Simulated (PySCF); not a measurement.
# RhH4 at other levels of theory, part 2 of 2

PySCF 2.14.0; each run moves one setting of the base script, with the edits that it forces.

### 4 Geometry optimisation

Variant 2 changes step after the SCF: frequency → optimize.

The input, input.py:

```python
from pyscf import gto, scf
from scipy.optimize import minimize

mol = gto.M(
    atom='Rh 0 0 -0.0325; H 0 1.4568 0.6016; H 0 -1.4568 0.6016; H 1.0273 0 1.0555; H -1.0273 0 1.0555',
    basis='lanl2dz',
    ecp={'Rh': 'lanl2dz'},
    charge=0,
    spin=1,
    verbose=4,
)
mf = scf.UHF(mol)
mf.kernel()
g = mf.nuc_grad_method()
scan = g.as_scanner()
def energy_and_gradient(x):
    e, de = scan(mol.set_geom_(x.reshape(-1, 3), unit='bohr', inplace=False))
    print('step: E =', e, ' geometry (angstrom) =', (x*0.529177210903).round(5).tolist())
    return e, de.ravel()
res = minimize(energy_and_gradient, mol.atom_coords().ravel(), jac=True, method='BFGS', options={'gtol': 3e-4, 'maxiter': 30})
print(res.message)
mol_eq = mol.set_geom_(res.x.reshape(-1, 3), unit='bohr', inplace=False)
print('optimised geometry (angstrom)')
print(mol_eq.tostring('raw'))
print('orbital energies (hartree):', [e[max(0, n-3):n+3].round(4) for e, n in zip(mf.mo_energy, mol.nelec)])
```

Run with:

```
$ OMP_NUM_THREADS=1 python input.py
```

The log of the run:

```text
[... 39 set-up lines left out, the same as in an earlier log ...]
init E= -109.375317650171
[... the frontier-level lines of each cycle are left out ...]

cycle= 1 E= -102.74670374888  delta_E= 6.63  |g|= 2.73  |ddm|= 4.57
cycle= 2 E= -107.847448308904  delta_E= -5.1  |g|= 1.77  |ddm|= 5.05
cycle= 3 E= -110.639375994037  delta_E= -2.79  |g|= 0.54  |ddm|= 2.05
cycle= 4 E= -110.788871977654  delta_E= -0.149  |g|= 0.211  |ddm|= 0.339
cycle= 5 E= -110.817684398518  delta_E= -0.0288  |g|= 0.0215  |ddm|= 0.188
cycle= 6 E= -110.818542353101  delta_E= -0.000858  |g|= 0.00969  |ddm|= 0.0373
cycle= 7 E= -110.818885612222  delta_E= -0.000343  |g|= 0.00563  |ddm|= 0.0307
cycle= 8 E= -110.81903629795  delta_E= -0.000151  |g|= 0.00436  |ddm|= 0.0198
cycle= 9 E= -110.819238831431  delta_E= -0.000203  |g|= 0.00342  |ddm|= 0.0334
cycle= 10 E= -110.819434912058  delta_E= -0.000196  |g|= 0.00219  |ddm|= 0.0513
cycle= 11 E= -110.819493215134  delta_E= -5.83e-05  |g|= 0.00154  |ddm|= 0.027
cycle= 12 E= -110.819516025025  delta_E= -2.28e-05  |g|= 0.00122  |ddm|= 0.0125
cycle= 13 E= -110.819538640262  delta_E= -2.26e-05  |g|= 0.000673  |ddm|= 0.0166
cycle= 14 E= -110.819546018278  delta_E= -7.38e-06  |g|= 0.000225  |ddm|= 0.0132
cycle= 15 E= -110.819546391153  delta_E= -3.73e-07  |g|= 9.93e-05  |ddm|= 0.0024
cycle= 16 E= -110.819546421629  delta_E= -3.05e-08  |g|= 2.48e-05  |ddm|= 0.000819
cycle= 17 E= -110.819546423644  delta_E= -2.01e-09  |g|= 7.57e-06  |ddm|= 0.000155
cycle= 18 E= -110.81954642377  delta_E= -1.25e-10  |g|= 1.44e-06  |ddm|= 3.06e-05
Extra cycle  E= -110.819546423774  delta_E= -4.63e-12  |g|= 8.34e-07  |ddm|= 3.08e-06
converged SCF energy = -110.819546423774  <S^2> = 0.8020993  2S+1 = 2.0514378
Create scanner for <class 'pyscf.grad.uhf.Gradients'>
Create scanner for <class 'pyscf.scf.uhf.UHF'>

WARN: Mole.unit (angstrom) is changed to bohr

New geometry
   1 Rh     0.000000000000   0.000000000000  -0.032500000000 AA    0.000000000000   0.000000000000  -0.061416099048 Bohr
   2 H      0.000000000000   1.456800000000   0.601600000000 AA    0.000000000000   2.752953018266   1.136859236538 Bohr
   3 H      0.000000000000  -1.456800000000   0.601600000000 AA    0.000000000000  -2.752953018266   1.136859236538 Bohr
   4 H      1.027300000000   0.000000000000   1.055500000000 AA    1.941315647766   0.000000000000   1.994605924478 Bohr
   5 H     -1.027300000000   0.000000000000   1.055500000000 AA   -1.941315647766   0.000000000000   1.994605924478 Bohr

******** <class 'pyscf.scf.hf.UHF_Scanner'> ********
method = UHF_Scanner
initial guess = minao
damping factor = 0
level_shift factor = 0
DIIS = <class 'pyscf.scf.diis.CDIIS'>
diis_start_cycle = 1
diis_space = 8
diis_damp = 0
SCF conv_tol = 1e-09
SCF conv_tol_grad = None
SCF max_cycles = 50
direct_scf = True
direct_scf_tol = 1e-13
number electrons alpha = 11  beta = 10
Set gradient conv threshold to 3.16228e-05
init E= -110.819546423774
cycle= 1 E= -110.819546423776  delta_E= -1.88e-12  |g|= 5.37e-07  |ddm|= 1.74e-06
Extra cycle  E= -110.819546423777  delta_E= -4.55e-13  |g|= 3.85e-07  |ddm|= 1.1e-06
converged SCF energy = -110.819546423777  <S^2> = 0.80209953  2S+1 = 2.0514381

******** <class 'pyscf.grad.rhf.Gradients_Scanner'> for <class 'pyscf.scf.hf.UHF_Scanner'> ********
unit = Eh/Bohr
--------------- UHF_Scanner gradients ---------------
         x                y                z
0 Rh    -0.0000000000     0.0000000000     0.0112164542
1 H     0.0000000000    -0.0077561020    -0.0021350831
2 H     0.0000000000     0.0077561020    -0.0021350831
3 H    -0.0049460671    -0.0000000000    -0.0034731440
4 H     0.0049460671     0.0000000000    -0.0034731440
----------------------------------------------
step: E = -110.8195464237765  geometry (angstrom) = [0.0, 0.0, -0.0325, 0.0, 1.4568, 0.6016, 0.0, -1.4568, 0.6016, 1.0273, 0.0, 1.0555, -1.0273, 0.0, 1.0555]

WARN: Mole.unit (angstrom) is changed to bohr

New geometry
   1 Rh     0.000000000000  -0.000000000000  -0.038435491926 AA    0.000000000000  -0.000000000000  -0.072632553204 Bohr
   2 H     -0.000000000000   1.460904352404   0.602729837316 AA   -0.000000000000   2.760709120228   1.138994319631 Bohr
   3 H     -0.000000000000  -1.460904352404   0.602729837316 AA   -0.000000000000  -2.760709120228   1.138994319631 Bohr
   4 H      1.029917345970   0.000000000000   1.057337908647 AA    1.946261714823   0.000000000000   1.998079068463 Bohr
   5 H     -1.029917345970  -0.000000000000   1.057337908647 AA   -1.946261714823  -0.000000000000   1.998079068463 Bohr

******** <class 'pyscf.scf.hf.UHF_Scanner'> ********
method = UHF_Scanner
initial guess = minao
damping factor = 0
level_shift factor = 0
DIIS = <class 'pyscf.scf.diis.CDIIS'>
diis_start_cycle = 1
diis_space = 8
diis_damp = 0
SCF conv_tol = 1e-09
SCF conv_tol_grad = None
SCF max_cycles = 50
direct_scf = True
direct_scf_tol = 1e-13
number electrons alpha = 11  beta = 10
Set gradient conv threshold to 3.16228e-05
init E= -110.814776437476
cycle= 1 E= -110.819799953389  delta_E= -0.00502  |g|= 0.00158  |ddm|= 0.00746
cycle= 2 E= -110.819802189584  delta_E= -2.24e-06  |g|= 0.00077  |ddm|= 0.0023
cycle= 3 E= -110.819802811956  delta_E= -6.22e-07  |g|= 0.000598  |ddm|= 0.00111
cycle= 4 E= -110.819803293582  delta_E= -4.82e-07  |g|= 0.000363  |ddm|= 0.000735
cycle= 5 E= -110.819803979183  delta_E= -6.86e-07  |g|= 0.000313  |ddm|= 0.00127
cycle= 6 E= -110.819804931002  delta_E= -9.52e-07  |g|= 0.000254  |ddm|= 0.00215
cycle= 7 E= -110.819806294371  delta_E= -1.36e-06  |g|= 0.000122  |ddm|= 0.00502
cycle= 8 E= -110.819806534931  delta_E= -2.41e-07  |g|= 6.24e-05  |ddm|= 0.00235
cycle= 9 E= -110.819806569196  delta_E= -3.43e-08  |g|= 4.2e-05  |ddm|= 0.000563
cycle= 10 E= -110.81980658579  delta_E= -1.66e-08  |g|= 2.72e-05  |ddm|= 0.000362
cycle= 11 E= -110.819806595729  delta_E= -9.94e-09  |g|= 9.13e-06  |ddm|= 0.000393
cycle= 12 E= -110.819806596696  delta_E= -9.67e-10  |g|= 2.13e-06  |ddm|= 0.00014
Extra cycle  E= -110.819806596707  delta_E= -1.05e-11  |g|= 1.39e-06  |ddm|= 4.22e-06
converged SCF energy = -110.819806596707  <S^2> = 0.80774482  2S+1 = 2.0569344

******** <class 'pyscf.grad.rhf.Gradients_Scanner'> for <class 'pyscf.scf.hf.UHF_Scanner'> ********
unit = Eh/Bohr
--------------- UHF_Scanner gradients ---------------
         x                y                z
0 Rh    -0.0000000000    -0.0000000000     0.0048436239
1 H     0.0000000000    -0.0060191187    -0.0011430363
2 H    -0.0000000000     0.0060191187    -0.0011430363
3 H    -0.0032063193     0.0000000000    -0.0012787757
4 H     0.0032063193    -0.0000000000    -0.0012787757
----------------------------------------------
step: E = -110.81980659670653  geometry (angstrom) = [0.0, -0.0, -0.03844, -0.0, 1.4609, 0.60273, -0.0, -1.4609, 0.60273, 1.02992, 0.0, 1.05734, -1.02992, -0.0, 1.05734]

WARN: Mole.unit (angstrom) is changed to bohr

New geometry
   1 Rh     0.000000000000   0.000000000000  -0.045590979414 AA    0.000000000000   0.000000000000  -0.086154464843 Bohr
   2 H     -0.000000000000   1.469285051944   0.604376109434 AA   -0.000000000000   2.776546347092   1.142105323060 Bohr
   3 H      0.000000000000  -1.469285051944   0.604376109434 AA    0.000000000000  -2.776546347092   1.142105323060 Bohr
   4 H      1.034449018517  -0.000000000000   1.059269380273 AA    1.954825334821  -0.000000000000   2.001729020854 Bohr
   5 H     -1.034449018517   0.000000000000   1.059269380273 AA   -1.954825334821   0.000000000000   2.001729020854 Bohr

******** <class 'pyscf.scf.hf.UHF_Scanner'> ********
method = UHF_Scanner
initial guess = minao
damping factor = 0
level_shift factor = 0
DIIS = <class 'pyscf.scf.diis.CDIIS'>
diis_start_cycle = 1
diis_space = 8
diis_damp = 0
SCF conv_tol = 1e-09
SCF conv_tol_grad = None
SCF max_cycles = 50
direct_scf = True
direct_scf_tol = 1e-13
number electrons alpha = 11  beta = 10
Set gradient conv threshold to 3.16228e-05
init E= -110.812680016868
cycle= 1 E= -110.819983633269  delta_E= -0.0073  |g|= 0.00234  |ddm|= 0.0107
cycle= 2 E= -110.81998831172  delta_E= -4.68e-06  |g|= 0.00128  |ddm|= 0.00342
cycle= 3 E= -110.819989815526  delta_E= -1.5e-06  |g|= 0.000885  |ddm|= 0.00167
cycle= 4 E= -110.81999098023  delta_E= -1.16e-06  |g|= 0.000551  |ddm|= 0.00116
cycle= 5 E= -110.81999261343  delta_E= -1.63e-06  |g|= 0.000479  |ddm|= 0.00197
cycle= 6 E= -110.819994811623  delta_E= -2.2e-06  |g|= 0.000403  |ddm|= 0.00316
cycle= 7 E= -110.819998535928  delta_E= -3.72e-06  |g|= 0.000197  |ddm|= 0.00846
cycle= 8 E= -110.819999268405  delta_E= -7.32e-07  |g|= 9.13e-05  |ddm|= 0.00445
cycle= 9 E= -110.819999341358  delta_E= -7.3e-08  |g|= 6.08e-05  |ddm|= 0.000876
cycle= 10 E= -110.819999371821  delta_E= -3.05e-08  |g|= 4.26e-05  |ddm|= 0.000456
cycle= 11 E= -110.819999396448  delta_E= -2.46e-08  |g|= 1.5e-05  |ddm|= 0.000603
cycle= 12 E= -110.819999399256  delta_E= -2.81e-09  |g|= 3.77e-06  |ddm|= 0.000242
cycle= 13 E= -110.819999399316  delta_E= -6.01e-11  |g|= 1.47e-06  |ddm|= 1.9e-05
Extra cycle  E= -110.819999399318  delta_E= -2.16e-12  |g|= 1.19e-06  |ddm|= 2.51e-06
converged SCF energy = -110.819999399318  <S^2> = 0.81780717  2S+1 = 2.0666951

******** <class 'pyscf.grad.rhf.Gradients_Scanner'> for <class 'pyscf.scf.hf.UHF_Scanner'> ********
unit = Eh/Bohr
--------------- UHF_Scanner gradients ---------------
         x                y                z
0 Rh     0.0000000000     0.0000000000    -0.0032435918
1 H     0.0000000000    -0.0031201004     0.0003006845
2 H    -0.0000000000     0.0031201004     0.0003006845
3 H    -0.0010579816    -0.0000000000     0.0013211114
4 H     0.0010579816    -0.0000000000     0.0013211114
----------------------------------------------
step: E = -110.81999939931812  geometry (angstrom) = [0.0, 0.0, -0.04559, -0.0, 1.46929, 0.60438, 0.0, -1.46929, 0.60438, 1.03445, -0.0, 1.05927, -1.03445, 0.0, 1.05927]

WARN: Mole.unit (angstrom) is changed to bohr

New geometry
   1 Rh     0.000000000000  -0.000000000000  -0.045678611197 AA    0.000000000000  -0.000000000000  -0.086320064912 Bohr
   2 H     -0.000000000000   1.473442832952   0.604649061070 AA   -0.000000000000   2.784403414482   1.142621126898 Bohr
   3 H      0.000000000000  -1.473442832952   0.604649061070 AA    0.000000000000  -2.784403414482   1.142621126898 Bohr
   4 H      1.036350694421  -0.000000000000   1.059040244528 AA    1.958418981459  -0.000000000000   2.001296017050 Bohr
   5 H     -1.036350694421   0.000000000000   1.059040244528 AA   -1.958418981459   0.000000000000   2.001296017050 Bohr

******** <class 'pyscf.scf.hf.UHF_Scanner'> ********
method = UHF_Scanner
initial guess = minao
damping factor = 0
level_shift factor = 0
DIIS = <class 'pyscf.scf.diis.CDIIS'>
diis_start_cycle = 1
diis_space = 8
diis_damp = 0
SCF conv_tol = 1e-09
SCF conv_tol_grad = None
SCF max_cycles = 50
direct_scf = True
direct_scf_tol = 1e-13
number electrons alpha = 11  beta = 10
Set gradient conv threshold to 3.16228e-05
init E= -110.81834587478
cycle= 1 E= -110.820045504516  delta_E= -0.0017  |g|= 0.000757  |ddm|= 0.00318
cycle= 2 E= -110.820045842202  delta_E= -3.38e-07  |g|= 0.00057  |ddm|= 0.00114
cycle= 3 E= -110.82004605322  delta_E= -2.11e-07  |g|= 0.00021  |ddm|= 0.000571
cycle= 4 E= -110.82004613958  delta_E= -8.64e-08  |g|= 0.000121  |ddm|= 0.00037
cycle= 5 E= -110.820046211066  delta_E= -7.15e-08  |g|= 0.000101  |ddm|= 0.000396
[...]
elta_E= -8.82e-09  |g|= 2.69e-05  |ddm|= 0.000177
cycle= 7 E= -110.820191772263  delta_E= -8.62e-09  |g|= 9.46e-06  |ddm|= 0.000325
cycle= 8 E= -110.820191773054  delta_E= -7.9e-10  |g|= 3.81e-06  |ddm|= 0.000106
Extra cycle  E= -110.820191773089  delta_E= -3.56e-11  |g|= 2.97e-06  |ddm|= 6.61e-06
converged SCF energy = -110.820191773089  <S^2> = 0.81876488  2S+1 = 2.0676217

******** <class 'pyscf.grad.rhf.Gradients_Scanner'> for <class 'pyscf.scf.hf.UHF_Scanner'> ********
unit = Eh/Bohr
--------------- UHF_Scanner gradients ---------------
         x                y                z
0 Rh     0.0000000000     0.0000000000     0.0011121889
1 H    -0.0000000000     0.0001427728     0.0000842433
2 H     0.0000000000    -0.0001427728     0.0000842433
3 H    -0.0008249674    -0.0000000000    -0.0006403377
4 H     0.0008249674     0.0000000000    -0.0006403377
----------------------------------------------
step: E = -110.82019177308948  geometry (angstrom) = [0.0, -0.0, -0.0308, -0.0, 1.4882, 0.60068, -0.0, -1.4882, 0.60068, 1.04834, 0.0, 1.05557, -1.04834, 0.0, 1.05557]

WARN: Mole.unit (angstrom) is changed to bohr

New geometry
   1 Rh    -0.000000000000  -0.000000000000  -0.030076887819 AA   -0.000000000000  -0.000000000000  -0.056837080656 Bohr
   2 H     -0.000000000000   1.487786857683   0.599577596477 AA   -0.000000000000   2.811509692749   1.133037447766 Bohr
   3 H     -0.000000000000  -1.487786857683   0.599577596477 AA   -0.000000000000  -2.811509692749   1.133037447766 Bohr
   4 H      1.050749759276   0.000000000000   1.056310847433 AA    1.985629270485   0.000000000000   1.996138204055 Bohr
   5 H     -1.050749759276  -0.000000000000   1.056310847433 AA   -1.985629270485  -0.000000000000   1.996138204055 Bohr

******** <class 'pyscf.scf.hf.UHF_Scanner'> ********
method = UHF_Scanner
initial guess = minao
damping factor = 0
level_shift factor = 0
DIIS = <class 'pyscf.scf.diis.CDIIS'>
diis_start_cycle = 1
diis_space = 8
diis_damp = 0
SCF conv_tol = 1e-09
SCF conv_tol_grad = None
SCF max_cycles = 50
direct_scf = True
direct_scf_tol = 1e-13
number electrons alpha = 11  beta = 10
Set gradient conv threshold to 3.16228e-05
init E= -110.81982080106
cycle= 1 E= -110.820196628119  delta_E= -0.000376  |g|= 0.000554  |ddm|= 0.00174
cycle= 2 E= -110.820196804044  delta_E= -1.76e-07  |g|= 0.00046  |ddm|= 0.000914
cycle= 3 E= -110.820196939936  delta_E= -1.36e-07  |g|= 0.000156  |ddm|= 0.000417
cycle= 4 E= -110.820197009435  delta_E= -6.95e-08  |g|= 0.000104  |ddm|= 0.000357
cycle= 5 E= -110.820197066234  delta_E= -5.68e-08  |g|= 8.36e-05  |ddm|= 0.000388
cycle= 6 E= -110.820197130913  delta_E= -6.47e-08  |g|= 5.99e-05  |ddm|= 0.000588
cycle= 7 E= -110.820197185467  delta_E= -5.46e-08  |g|= 2.96e-05  |ddm|= 0.00092
cycle= 8 E= -110.820197192452  delta_E= -6.98e-09  |g|= 2.53e-05  |ddm|= 0.000206
cycle= 9 E= -110.820197200775  delta_E= -8.32e-09  |g|= 1.93e-05  |ddm|= 0.000245
cycle= 10 E= -110.82019720983  delta_E= -9.06e-09  |g|= 8.66e-06  |ddm|= 0.000449
cycle= 11 E= -110.820197211259  delta_E= -1.43e-09  |g|= 2.66e-06  |ddm|= 0.00022
cycle= 12 E= -110.820197211305  delta_E= -4.6e-11  |g|= 1.14e-06  |ddm|= 3.27e-05
Extra cycle  E= -110.820197211307  delta_E= -1.48e-12  |g|= 9.06e-07  |ddm|= 2.01e-06
converged SCF energy = -110.820197211307  <S^2> = 0.82051541  2S+1 = 2.0693143

******** <class 'pyscf.grad.rhf.Gradients_Scanner'> for <class 'pyscf.scf.hf.UHF_Scanner'> ********
unit = Eh/Bohr
--------------- UHF_Scanner gradients ---------------
         x                y                z
0 Rh    -0.0000000000    -0.0000000000     0.0008557414
1 H    -0.0000000000    -0.0000874420    -0.0001125689
2 H     0.0000000000     0.0000874420    -0.0001125689
3 H    -0.0003719481     0.0000000000    -0.0003153018
4 H     0.0003719481    -0.0000000000    -0.0003153018
----------------------------------------------
step: E = -110.82019721130685  geometry (angstrom) = [-0.0, -0.0, -0.03008, -0.0, 1.48779, 0.59958, -0.0, -1.48779, 0.59958, 1.05075, 0.0, 1.05631, -1.05075, -0.0, 1.05631]

WARN: Mole.unit (angstrom) is changed to bohr

New geometry
   1 Rh    -0.000000000000   0.000000000000  -0.030387123704 AA   -0.000000000000   0.000000000000  -0.057423341514 Bohr
   2 H     -0.000000000000   1.487886041282   0.599331354925 AA   -0.000000000000   2.811697122586   1.132572118674 Bohr
   3 H     -0.000000000000  -1.487886041282   0.599331354925 AA   -0.000000000000  -2.811697122586   1.132572118674 Bohr
   4 H      1.051778302276   0.000000000000   1.056712206927 AA    1.987572935061   0.000000000000   1.996896663576 Bohr
   5 H     -1.051778302276  -0.000000000000   1.056712206927 AA   -1.987572935061  -0.000000000000   1.996896663576 Bohr

******** <class 'pyscf.scf.hf.UHF_Scanner'> ********
method = UHF_Scanner
initial guess = minao
damping factor = 0
level_shift factor = 0
DIIS = <class 'pyscf.scf.diis.CDIIS'>
diis_start_cycle = 1
diis_space = 8
diis_damp = 0
SCF conv_tol = 1e-09
SCF conv_tol_grad = None
SCF max_cycles = 50
direct_scf = True
direct_scf_tol = 1e-13
number electrons alpha = 11  beta = 10
Set gradient conv threshold to 3.16228e-05
init E= -110.819661226666
cycle= 1 E= -110.820198408129  delta_E= -0.000537  |g|= 0.000269  |ddm|= 0.000832
cycle= 2 E= -110.820198463336  delta_E= -5.52e-08  |g|= 0.000195  |ddm|= 0.000425
cycle= 3 E= -110.820198492443  delta_E= -2.91e-08  |g|= 9.61e-05  |ddm|= 0.000198
cycle= 4 E= -110.820198514095  delta_E= -2.17e-08  |g|= 7.08e-05  |ddm|= 0.000172
cycle= 5 E= -110.820198544546  delta_E= -3.05e-08  |g|= 5.85e-05  |ddm|= 0.000298
cycle= 6 E= -110.820198583946  delta_E= -3.94e-08  |g|= 4.23e-05  |ddm|= 0.000511
cycle= 7 E= -110.820198616314  delta_E= -3.24e-08  |g|= 2.32e-05  |ddm|= 0.000745
cycle= 8 E= -110.820198621517  delta_E= -5.2e-09  |g|= 1.92e-05  |ddm|= 0.000197
cycle= 9 E= -110.820198628136  delta_E= -6.62e-09  |g|= 1.12e-05  |ddm|= 0.000299
cycle= 10 E= -110.820198631008  delta_E= -2.87e-09  |g|= 3.6e-06  |ddm|= 0.00028
cycle= 11 E= -110.820198631207  delta_E= -1.98e-10  |g|= 1.16e-06  |ddm|= 7.01e-05
Extra cycle  E= -110.820198631211  delta_E= -3.95e-12  |g|= 8.2e-07  |ddm|= 2.24e-06
converged SCF energy = -110.820198631211  <S^2> = 0.82185651  2S+1 = 2.0706101

******** <class 'pyscf.grad.rhf.Gradients_Scanner'> for <class 'pyscf.scf.hf.UHF_Scanner'> ********
unit = Eh/Bohr
--------------- UHF_Scanner gradients ---------------
         x                y                z
0 Rh    -0.0000000000     0.0000000000     0.0002748600
1 H     0.0000000000    -0.0000558247    -0.0001034407
2 H     0.0000000000     0.0000558247    -0.0001034407
3 H    -0.0000904187     0.0000000000    -0.0000339893
4 H     0.0000904187     0.0000000000    -0.0000339893
----------------------------------------------
step: E = -110.82019863121087  geometry (angstrom) = [-0.0, 0.0, -0.03039, -0.0, 1.48789, 0.59933, -0.0, -1.48789, 0.59933, 1.05178, 0.0, 1.05671, -1.05178, -0.0, 1.05671]
Optimization terminated successfully.

WARN: Mole.unit (angstrom) is changed to bohr

New geometry
   1 Rh    -0.000000000000   0.000000000000  -0.030387123704 AA   -0.000000000000   0.000000000000  -0.057423341514 Bohr
   2 H     -0.000000000000   1.487886041282   0.599331354925 AA   -0.000000000000   2.811697122586   1.132572118674 Bohr
   3 H     -0.000000000000  -1.487886041282   0.599331354925 AA   -0.000000000000  -2.811697122586   1.132572118674 Bohr
   4 H      1.051778302276   0.000000000000   1.056712206927 AA    1.987572935061   0.000000000000   1.996896663576 Bohr
   5 H     -1.051778302276  -0.000000000000   1.056712206927 AA   -1.987572935061  -0.000000000000   1.996896663576 Bohr
optimised geometry (angstrom)
Rh         -0.00000000        0.00000000       -0.03038712
H          -0.00000000        1.48788604        0.59933135
H          -0.00000000       -1.48788604        0.59933135
H           1.05177830        0.00000000        1.05671221
H          -1.05177830       -0.00000000        1.05671221
orbital energies (hartree): [array([-0.4749, -0.4704, -0.3318,  0.0163,  0.0182,  0.0893]), array([-0.4635, -0.4552, -0.4285,  0.0188,  0.0249,  0.0292])]
```

It took 7.9 s on 1 thread of Arm Neoverse N1, shared host.

Outcome: at the starting geometry E(SCF) = -110.819546 Eh (no change), ⟨S²⟩ = 0.802; the optimisation lowers the energy by 0.018 eV.

Step by step:

```
step  energy from step 1 (hartree)
   1                      0.000000
   2                     -0.000260
   3                     -0.000453
   4                     -0.000500
   5                     -0.000571
   6                     -0.000618
   7                     -0.000629
   8                     -0.000638
   9                     -0.000645
  10                     -0.000651
  11                     -0.000652
```

Close pairs (by a distance rule), those that changed most:

```
  bond  before (Å)  after (Å)  change (Å)
Rh1–H2       1.589      1.616      +0.027
Rh1–H3       1.589      1.616      +0.027
Rh1–H4       1.496      1.513      +0.016
Rh1–H5       1.496      1.513      +0.016
```

### 5 Side by side

The summary covers parts 1 to 2.

```csv
run,E(SCF) (hartree),from base (eV),cycles,"gap, α spin (eV)",SCF dipole (D),after the SCF
base,-110.819546,0,18,9.47,2.60,n/a
MP2,-110.819546,0.0000,18,9.47,2.60,MP2 correlation -5.490 eV
geometry optimisation,-110.819546,0.0000,18,9.47,n/a,-0.018 eV
```

SCF columns refer to the geometry typed in the script.

Wall time on 1 thread of Arm Neoverse N1, shared host, start-up included: base 4.8 s; MP2 1.3 s; geometry optimisation 7.9 s.

**Reading.** Total energies from different bases, Hamiltonians or methods carry different errors, so properties are taken as differences within one set-up.
